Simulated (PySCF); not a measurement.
# C4N4Ni−: ligand-field states, part 2 of 2

PySCF 2.14.0. Atoms count from 0. Earlier steps stand in the parts before.

## 5. Ligand-field states: state-averaged CASSCF (bond length × 1.04) in water

The job: settings as JSON, then the geometry in Å.

```
{"job": {"kind": "lf", "basis": {"metal": "x2c-TZVPall", "ligand": "x2c-SVPall"}, "nevpt": true, "solvent": "water", "reuse": true}, "charge": -1, "metal": "Ni", "open_shell": "d7"}
Ni     0.000000     0.000000     0.000000
C      1.104817     1.104817     1.104818
N      1.777430     1.777430     1.777431
C     -1.104817    -1.104817     1.104818
N     -1.777430    -1.777430     1.777431
C     -1.104817     1.104817    -1.104818
N     -1.777430     1.777430    -1.777431
C      1.104817    -1.104817    -1.104818
N      1.777430    -1.777430    -1.777431
```

With the program's defaults for keys left out, this is: state-averaged CASSCF of the metal d shell, SC-NEVPT2 on the averaged canonical orbitals, state-interaction spin-orbit coupling.

The program printed:

```text
basis functions 160, electrons 81, active (7e, 5o)
start from the orbitals of the previous structure
stage 1: DIIS on the effective Fock matrix, level shift 0.30
cycle   1  E = -1879.0236435527  dE = -1.879e+03  max|g| = 9.543e+00
cycle   2  E = -1887.1303706007  dE = -8.107e+00  max|g| = 7.148e-01
cycle   3  E = -1887.6879629418  dE = -5.576e-01  max|g| = 1.103e+00
cycle   4  E = -1887.9786059101  dE = -2.906e-01  max|g| = 2.347e-01
cycle   5  E = -1888.0825391692  dE = -1.039e-01  max|g| = 1.271e-01
cycle   6  E = -1888.1342060050  dE = -5.167e-02  max|g| = 1.466e-01
cycle   7  E = -1888.1248272201  dE =  9.379e-03  max|g| = 1.701e-01
cycle   8  E = -1887.8514898356  dE =  2.733e-01  max|g| = 3.264e-01
cycle   9  E = -1886.9913640292  dE =  8.601e-01  max|g| = 9.428e-01
cycle  10  E = -1886.2180234495  dE =  7.733e-01  max|g| = 1.356e+00
cycle  11  E = -1885.9131258756  dE =  3.049e-01  max|g| = 1.476e+00
cycle  12  E = -1885.8867677399  dE =  2.636e-02  max|g| = 1.475e+00
cycle  13  E = -1885.8853675302  dE =  1.400e-03  max|g| = 1.465e+00
cycle  14  E = -1885.8652149036  dE =  2.015e-02  max|g| = 1.471e+00
cycle  15  E = -1885.8599321604  dE =  5.283e-03  max|g| = 1.472e+00
stage 2: quasi-Newton rotations from the point of smallest gradient
cycle  18  E = -1888.1240873655  dE = -4.155e-02  max|g| = 7.974e-02
cycle  19  E = -1888.1599842740  dE = -3.590e-02  max|g| = 4.308e-02
cycle  20  E = -1888.1650236659  dE = -5.039e-03  max|g| = 1.884e-02
cycle  21  E = -1888.1657123931  dE = -6.887e-04  max|g| = 6.276e-03
cycle  22  E = -1888.1657678427  dE = -5.545e-05  max|g| = 1.668e-03
cycle  23  E = -1888.1657748056  dE = -6.963e-06  max|g| = 3.580e-04
cycle  24  E = -1888.1657750441  dE = -2.385e-07  max|g| = 9.282e-05
cycle  25  E = -1888.1657750695  dE = -2.546e-08  max|g| = 2.691e-05
cycle  26  E = -1888.1657750709  dE = -1.365e-09  max|g| = 6.652e-06
converged average energy = -1888.1657750709

 mult deg   label        CASSCF/cm-1   NEVPT2/cm-1
   4   1   4A2                 0.0           0.0
   4   3   4T2              7084.3       15850.4
   2   3   2T1             18999.1       17818.3
   2   2   2E              19753.6       17982.7
   4   3   4T1             12639.9       25400.5
   2   3   2T2             25097.4       26671.2
   2   1   2A1             22500.7       29843.0
   2   3   2T2             27998.7       33929.2
   2   3   2T1             28617.8       34254.3
   4   3   4T1             26053.9       34817.0
   2   2   2E              29132.1       35058.3
   2   3   2T1             34143.7       42030.5
   2   1   2A2             44878.8       47537.9
   2   3   2T1             36887.7       49550.3
   2   3   2T2             47715.3       50218.1
   2   3   2T2             39667.2       51163.0
   2   2   2E              45328.9       59442.5
   2   3   2T1             51849.0       59527.8
   2   2   2E              71210.8       71419.9
   2   3   2T2             76638.3       79199.2

spin-orbit levels / cm-1
      0.00  x4  4A2 1.00
  15408.91  x4  4T2 0.88 2E 0.09
  15627.13  x2  4T2 0.93 2T1 0.07
  15946.85  x4  4T2 0.98
  16124.41  x2  4T2 1.00
  17718.65  x2  2T1 0.93 4T2 0.07
  17878.55  x4  2T1 0.74 2E 0.17 4T2 0.08
  18357.48  x4  2E 0.73 2T1 0.21 4T2 0.05
  24679.97  x2  4T1 0.97
  25202.53  x4  4T1 0.95 2T2 0.04
  25488.00  x2  4T1 0.74 2T2 0.26
  25778.10  x4  4T1 0.89 2T2 0.11
  26950.14  x4  2T2 0.84 4T1 0.14
  27035.53  x2  2T2 0.74 4T1 0.26
  30032.58  x2  2A1 0.97
  33705.05  x4  2T1 0.74 4T1 0.19 2T2 0.05
  33954.11  x2  2T2 0.94 4T1 0.06
  33983.82  x4  2T2 0.87 4T1 0.09
  34418.07  x4  4T1 0.76 2E 0.18 2T2 0.05
```

Run time: 12 s. Hardware: 1 thread of Arm Neoverse V2, shared host; peak memory 0.39 GiB.

In short:

```
             quantity     value
spin-orbit constant ζ  630 cm⁻¹
```

Powder susceptibility:

```
T (K)  χT (cm³ K/mol)  μ(eff)
    2           2.056    4.05
   20           2.058    4.06
  100           2.065    4.06
  300           2.085    4.08
```

## 6. Ligand-field states: state-averaged CASSCF (bond length × 1.08) in water

The job: settings as JSON, then the geometry in Å.

```
{"job": {"kind": "lf", "basis": {"metal": "x2c-TZVPall", "ligand": "x2c-SVPall"}, "nevpt": true, "solvent": "water", "reuse": true}, "charge": -1, "metal": "Ni", "open_shell": "d7"}
Ni     0.000000     0.000000     0.000000
C      1.147310     1.147310     1.147311
N      1.819923     1.819923     1.819924
C     -1.147310    -1.147310     1.147311
N     -1.819923    -1.819923     1.819924
C     -1.147310     1.147310    -1.147311
N     -1.819923     1.819923    -1.819924
C      1.147310    -1.147310    -1.147311
N      1.819923    -1.819923    -1.819924
```

Method: state-averaged CASSCF of the metal d shell, SC-NEVPT2 on the averaged canonical orbitals, state-interaction spin-orbit coupling.

The program printed:

```text
basis functions 160, electrons 81, active (7e, 5o)
start from the orbitals of the previous structure
stage 1: DIIS on the effective Fock matrix, level shift 0.30
cycle   1  E = -1886.2304101356  dE = -1.886e+03  max|g| = 4.646e+00
cycle   2  E = -1888.0662617725  dE = -1.836e+00  max|g| = 2.950e-01
cycle   3  E = -1888.0887001108  dE = -2.244e-02  max|g| = 3.283e-01
cycle   4  E = -1888.1384037516  dE = -4.970e-02  max|g| = 8.548e-02
cycle   5  E = -1887.7967778665  dE =  3.416e-01  max|g| = 2.787e-01
cycle   6  E = -1887.2695641603  dE =  5.272e-01  max|g| = 7.832e-01
cycle   7  E = -1887.0612604765  dE =  2.083e-01  max|g| = 1.001e+00
cycle   8  E = -1887.1792641114  dE = -1.180e-01  max|g| = 9.585e-01
cycle   9  E = -1886.8267407370  dE =  3.525e-01  max|g| = 1.132e+00
cycle  10  E = -1887.2912187239  dE = -4.645e-01  max|g| = 8.729e-01
cycle  11  E = -1886.9099270732  dE =  3.813e-01  max|g| = 1.035e+00
cycle  12  E = -1887.3566237457  dE = -4.467e-01  max|g| = 7.747e-01
cycle  13  E = -1886.8016775629  dE =  5.549e-01  max|g| = 9.805e-01
cycle  14  E = -1886.8210192547  dE = -1.934e-02  max|g| = 1.038e+00
cycle  15  E = -1886.9723973126  dE = -1.514e-01  max|g| = 1.059e+00
stage 2: quasi-Newton rotations from the point of smallest gradient
cycle  17  E = -1888.1762463921  dE = -3.784e-02  max|g| = 1.103e-01
cycle  18  E = -1888.1809561570  dE = -4.710e-03  max|g| = 5.882e-02
cycle  19  E = -1888.1823784363  dE = -1.422e-03  max|g| = 3.633e-03
cycle  20  E = -1888.1824591185  dE = -8.068e-05  max|g| = 2.095e-03
cycle  21  E = -1888.1824678851  dE = -8.767e-06  max|g| = 4.237e-04
cycle  22  E = -1888.1824683054  dE = -4.203e-07  max|g| = 3.117e-04
cycle  23  E = -1888.1824684341  dE = -1.287e-07  max|g| = 3.324e-05
cycle  24  E = -1888.1824684392  dE = -5.083e-09  max|g| = 6.429e-06
converged average energy = -1888.1824684392

 mult deg   label        CASSCF/cm-1   NEVPT2/cm-1
   4   1   4A2                 0.0           0.0
   4   3   4T2              6058.5       13991.9
   2   2   2E              20107.6       18665.4
   2   3   2T1             19655.0       18812.8
   4   3   4T1             10908.9       22910.4
   2   3   2T2             25117.0       27975.5
   2   1   2A1             22221.1       28723.5
   2   3   2T2             27714.4       31899.4
   4   3   4T1             25167.7       32583.0
   2   3   2T1             28243.1       33046.9
   2   2   2E              29050.7       34219.1
   2   3   2T1             33374.5       40854.0
   2   3   2T1             35476.5       46607.5
   2   1   2A2             45447.7       47331.4
   2   3   2T2             38157.3       48652.4
   2   3   2T2             47865.1       49566.7
   2   2   2E              43071.0       56828.2
   2   3   2T1             51152.5       57423.5
   2   2   2E              71475.5       69994.8
   2   3   2T2             76440.0       77804.4

spin-orbit levels / cm-1
      0.00  x4  4A2 1.00
  13684.34  x4  4T2 0.96
  13842.65  x2  4T2 0.98
  14119.61  x4  4T2 0.99
  14284.04  x2  4T2 1.00
  18579.98  x4  2E 0.54 2T1 0.41 4T2 0.03
  18588.70  x2  2T1 0.97
  19143.22  x4  2T1 0.55 2E 0.43
  22206.81  x2  4T1 0.97
  22796.37  x4  4T1 0.97
  23343.36  x2  4T1 0.98
  23439.12  x4  4T1 0.98
  27997.45  x4  2T2 0.97
  28158.08  x2  2T2 0.97
  28910.05  x2  2A1 0.98
  31809.31  x2  2T2 0.88 4T1 0.11
  31957.41  x4  2T2 0.74 4T1 0.17 2T1 0.07
  32113.75  x4  4T1 0.55 2T1 0.40 2T2 0.04
  32357.38  x4  4T1 0.78 2T2 0.19
```

It took 12 s on 1 thread of Arm Neoverse V2, shared host; peak memory 0.4 GiB.

From this job:

```
             quantity     value
spin-orbit constant ζ  645 cm⁻¹
```

Powder susceptibility:

```
T (K)  χT (cm³ K/mol)  μ(eff)
    2           2.087    4.09
   20           2.090    4.09
  100           2.099    4.10
  300           2.122    4.12
```

## 7. The runs side by side

From the NEVPT2 states (cm⁻¹; the spread is that of the fitted one-electron ligand-field levels):

```
step             setting  ground state    next state  orbital spread  Racah B    ζ  μ(eff), 300 K
   2            as given           4A2  2T1 at 16536           13520     1113  611           4.05
   3  bond length × 0.92           4A2  2T1 at 12632           19240     1121  542           3.98
   4  bond length × 0.96           4A2  2T1 at 14853           15787     1142  583           4.01
   5  bond length × 1.04           4A2  4T2 at 15850           11840     1093  630           4.08
   6  bond length × 1.08           4A2  4T2 at 13992           10507     1086  645           4.12
```

## 8. What came out

What follows sums up all 2 parts.

```
                                                         quantity       value
   spin-orbit constant ζ (step 2, state-averaged CASSCF in water)    611 cm⁻¹
ground multiplicity, μ(eff) at 300 K (step 2, 4 donors at 1.84 Å)  4, 4.05 μB
ground multiplicity, μ(eff) at 300 K (step 3, 4 donors at 1.69 Å)  4, 3.98 μB
ground multiplicity, μ(eff) at 300 K (step 4, 4 donors at 1.77 Å)  4, 4.01 μB
ground multiplicity, μ(eff) at 300 K (step 5, 4 donors at 1.91 Å)  4, 4.08 μB
ground multiplicity, μ(eff) at 300 K (step 6, 4 donors at 1.99 Å)  4, 4.12 μB
```

**Reading.** In step 2, χT goes from 2.02 at 2 K to 2.05 cm³ K/mol at 300 K: nearly flat, so one level governs the whole range. The spread of the ligand-field levels runs from 10507 cm⁻¹ (bond length × 1.08) to 19240 cm⁻¹ (bond length × 0.92); μ(eff) at 300 K: 3.98 to 4.12 μB. The bonding is strongly covalent, and an active space of the metal's shell alone is small for it, so these values are rough.
